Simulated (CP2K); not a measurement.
# C2H3FSi (SMILES C#C[SiH2]F) at GFN1-xTB

What is the energy difference between two shapes of C2H3FSi at GFN1-xTB? 

The results are computed with CP2K 2026.2.

7 further runs of the same task are left out: 1 that didn't finish, 6 set aside as unsound or not needed.

**1. Starting point**

C2H3FSi: 7 atoms, total charge 0, spin state singlet. SMILES: `C#C[SiH2]F`. Geometry: relaxed at GFN2-xTB.

Bond lengths: C1–C2 1.202 Å, C2–Si3 1.846 Å, Si3–F4 1.610 Å, C1–H5 1.052 Å, Si3–H6 1.455 Å, Si3–H7 1.455 Å. Angles: C1–C2–Si3 179.2°, C2–Si3–F4 107.4°, C2–C1–H5 179.5°, C2–Si3–H6 111.0°, C2–Si3–H7 111.0°, F4–Si3–H6 105.2°, F4–Si3–H7 105.2°, H6–Si3–H7 116.4°.

**2. Energy and forces at GFN1-xTB**

The input, calc.inp:

```
&GLOBAL
   PROJECT_NAME calc
   RUN_TYPE ENERGY_FORCE
   PRINT_LEVEL MEDIUM
&END GLOBAL

&FORCE_EVAL
   METHOD QS
   &DFT
      CHARGE 0
      MULTIPLICITY 1
      &QS
         METHOD XTB
         EPS_DEFAULT 1.0E-10
         &XTB
            GFN_TYPE TBLITE
            &TBLITE
               METHOD GFN1
            &END TBLITE
            CHECK_ATOMIC_CHARGES F
         &END XTB
      &END QS
      # no periodic images
      &POISSON
         PERIODIC NONE
         POISSON_SOLVER ANALYTIC
      &END POISSON
      &SCF
         SCF_GUESS ATOMIC
         EPS_SCF 1.0E-07
         MAX_SCF 150
         ADDED_MOS 2
         &DIAGONALIZATION
            ALGORITHM STANDARD
         &END DIAGONALIZATION
         &MIXING
            METHOD DIRECT_P_MIXING
            ALPHA 0.4
         &END MIXING
         &SMEAR ON
            METHOD FERMI_DIRAC
            ELECTRONIC_TEMPERATURE [K] 300
         &END SMEAR
      &END SCF
      # extra output
      &PRINT
         &MOMENTS
            PERIODIC F
            REFERENCE COM
            MAX_MOMENT 1
         &END MOMENTS
         &MO ON
            ENERGIES T
            OCCUPATION_NUMBERS T
            NDIGITS 6
            &EACH
               QS_SCF 0
            &END EACH
            ADD_LAST NUMERIC
         &END MO
         &HIRSHFELD OFF
         &END HIRSHFELD
      &END PRINT
   &END DFT
   # structure
   &SUBSYS
      &CELL
         ABC [angstrom] 14.2 16.8 14.7
         PERIODIC NONE
      &END CELL
      &COORD
         UNIT bohr
         C     -0.6421856    -3.4842959    -1.2140168
         C     -0.2334190    -1.3895345    -0.4363756
         Si     0.4237900     1.8093372     0.7897543
         F     -0.7695910     3.8017321    -1.1753908
         H     -1.0001376    -5.3116800    -1.9115903
         H     -0.9028922     2.2469411     3.1583182
         H      3.1244165     2.3275001     0.7893008
      &END COORD
      &TOPOLOGY
         &CENTER_COORDINATES
         &END CENTER_COORDINATES
      &END TOPOLOGY
   &END SUBSYS
   &PRINT
      &FORCES ON
      &END FORCES
   &END PRINT
&END FORCE_EVAL
```

Started as:

```sh
$ OMP_NUM_THREADS=1 cp2k.psmp calc.inp > calc.out
```

The log of the run, cut to the lines that bear on the results:

```text
CP2K| version string:                                       CP2K version 2026.2
[...]
 GLOBAL| Method name                                                        CP2K
[...]
 GLOBAL| Run type                                                   ENERGY_FORCE
[...]
                             - Atoms:                                          7
[...]
                             - Spherical basis functions:                     27
[...]
 Number of electrons:                                                         22
[...]
  *** SCF run converged in    15 steps ***
[...]
  Fermi energy:                                                -0.28289558543146
[...]
 TB_DIPOLE| Moment [Debye]          0.52783275      -1.27603671       0.85117351
 TB_DIPOLE| Derivative [a.u.]       0.00000000       0.00000000       0.00000000
[...]
 ENERGY| Total FORCE_EVAL ( QS ) energy [hartree]            -12.863177345575401
 FORCES| Atomic forces [hartree/bohr]
 FORCES|   Atom     x               y               z               |f|
 FORCES|      1 -2.30947625E-03 -1.26810525E-02 -4.80132429E-03   1.37548351E-02
 FORCES|      2  4.55094503E-03  2.12182731E-02  8.53839550E-03   2.33201718E-02
 FORCES|      3 -4.52676952E-03  8.63035714E-03 -7.35877792E-03   1.22117288E-02
 FORCES|      4  5.03940538E-03 -8.53170380E-03  8.35254397E-03   1.29595743E-02
 FORCES|      5 -1.37616172E-03 -6.22002416E-03 -2.32627596E-03   6.78189365E-03
 FORCES|      6  3.18180126E-03 -1.10507649E-03 -3.48690930E-03   4.84805010E-03
 FORCES|      7 -4.55974418E-03 -1.31077332E-03  1.08234801E-03   4.86629951E-03
 FORCES| Sum    -1.64798730E-17  2.18358318E-16  8.50014503E-17
 FORCES| Total atomic force                                       2.34898249E-16
[...]
```

Run time: 0.46 s. Hardware: 1 thread of Arm Neoverse N1, shared host; peak memory 0.14 GiB.

**3. The distorted shape, same level**

The input, gas.inp:

```
&GLOBAL
 PROJECT gas
 RUN_TYPE ENERGY_FORCE
 PRINT_LEVEL MEDIUM
&END GLOBAL

&FORCE_EVAL
 METHOD QUICKSTEP
 &DFT
  ! Quickstep
  &QS
   METHOD XTB
   EPS_DEFAULT 1.0E-10
   &XTB
    GFN_TYPE TBLITE
    &TBLITE
     METHOD GFN1
    &END TBLITE
    CHECK_ATOMIC_CHARGES F
   &END XTB
  &END QS
  &POISSON
   PERIODIC NONE
   POISSON_SOLVER ANALYTIC
  &END POISSON
  &SCF
   SCF_GUESS ATOMIC
   EPS_SCF 1.0E-07
   MAX_SCF 150
   ADDED_MOS 2
   &DIAGONALIZATION
    ALGORITHM STANDARD
   &END DIAGONALIZATION
   &MIXING
    METHOD DIRECT_P_MIXING
    ALPHA 0.4
   &END MIXING
   &SMEAR ON
    METHOD FERMI_DIRAC
    ELECTRONIC_TEMPERATURE [K] 300
   &END SMEAR
  &END SCF
  &PRINT
   &MOMENTS
    PERIODIC F
    REFERENCE COM
    MAX_MOMENT 1
   &END MOMENTS
   &MO ON
    ENERGIES T
    OCCUPATION_NUMBERS T
    NDIGITS 6
    &EACH
     QS_SCF 0
    &END EACH
    ADD_LAST NUMERIC
   &END MO
   &HIRSHFELD OFF
   &END HIRSHFELD
  &END PRINT
 &END DFT
 &SUBSYS
  &CELL
   ABC 14.2 16.8 14.8
   PERIODIC NONE
  &END CELL
  &COORD
   UNIT bohr
   C     -0.7156355    -3.6958734    -1.2469320
   C     -0.0202749    -1.2450234    -0.3741185
   Si     0.2545461     1.6903260     0.9484705
   F     -0.6146939     3.7749320    -1.2515127
   H     -0.9310019    -5.2737815    -1.9727248
   H     -0.7201463     2.2647763     3.2976212
   H      3.3008394     2.2034509     0.7058108
  &END COORD
  &TOPOLOGY
   &CENTER_COORDINATES
   &END CENTER_COORDINATES
  &END TOPOLOGY
 &END SUBSYS
 ! extra output
 &PRINT
  &FORCES ON
  &END FORCES
 &END PRINT
&END FORCE_EVAL
```

Started as:

```sh
$ OMP_NUM_THREADS=1 cp2k.psmp -i gas.inp > gas.out 2>&1
```

The log of the run, cut to the lines that bear on the results:

```text
CP2K| version string:                                       CP2K version 2026.2
[...]
 GLOBAL| Method name                                                        CP2K
[...]
 GLOBAL| Run type                                                   ENERGY_FORCE
[...]
                             - Atoms:                                          7
[...]
                             - Spherical basis functions:                     27
[...]
 Number of electrons:                                                         22
[...]
  *** SCF run converged in    15 steps ***
[...]
  Fermi energy:                                                -0.34462317553978
[...]
 TB_DIPOLE| Moment [Debye]         -0.20762773      -2.15248774       1.04908258
 TB_DIPOLE| Derivative [a.u.]       0.00000000       0.00000000       0.00000000
[...]
 ENERGY| Total FORCE_EVAL ( QS ) energy [hartree]            -12.765808855976273
 FORCES| Atomic forces [hartree/bohr]
 FORCES|   Atom     x               y               z               |f|
 FORCES|      1  7.81702366E-02  3.41309790E-01  1.34885990E-01   3.75229515E-01
 FORCES|      2 -7.27388249E-02 -2.63250458E-01 -9.39153382E-02   2.88811065E-01
 FORCES|      3  6.21549728E-02  8.07314687E-02 -3.25098367E-02   1.06947184E-01
 FORCES|      4  2.25789073E-03 -2.05088488E-02  2.66619414E-02   3.37130549E-02
 FORCES|      5 -1.87910018E-02 -1.37432761E-01 -6.28020251E-02   1.52266083E-01
 FORCES|      6 -1.21594464E-02  4.54795806E-03  1.86913043E-02   2.27574365E-02
 FORCES|      7 -3.88938270E-02 -5.39714862E-03  8.98796415E-03   4.02820369E-02
 FORCES| Sum     2.08166817E-17 -2.40259201E-16  8.67361738E-17
 FORCES| Total atomic force                                       2.56283011E-16
[...]
```

Wall time 0.46 s (1 thread of Arm Neoverse N1, shared host); peak memory 0.14 GiB.

**4. What came out**

Level: GFN1-xTB.

| quantity | value |
| --- | --- |
| first shape: total energy | -12.86318 Eh |
| first shape: dipole moment (from atomic charges alone) | 1.62 D |
| first shape: HOMO energy | -12.47 eV |
| first shape: LUMO energy | -6.80 eV |
| first shape: HOMO–LUMO gap | 5.67 eV |
| first shape: largest force on an atom | 1.199 eV/Å |
| distorted shape: total energy | -12.76581 Eh |
| distorted shape: dipole moment (from atomic charges alone) | 2.40 D |
| distorted shape: HOMO energy | -11.96 eV |
| distorted shape: LUMO energy | -8.48 eV |
| distorted shape: HOMO–LUMO gap | 3.48 eV |
| distorted shape: largest force on an atom | 19.295 eV/Å |
| energy change with the atoms displaced | 2.650 eV |

What this shows: With the atoms displaced the energy rises by 2.65 eV (61 kcal/mol). The first shape isn't relaxed at this level, so the change isn't measured from a minimum. The largest force (first shape) is 1.20 eV/Å: the shape isn't a stationary point for this species at this level. The dipole (first shape) comes from point charges on the atoms alone, without atomic dipoles, so it is partial. The dipole (distorted shape) comes from point charges on the atoms alone, without atomic dipoles, so it is partial.
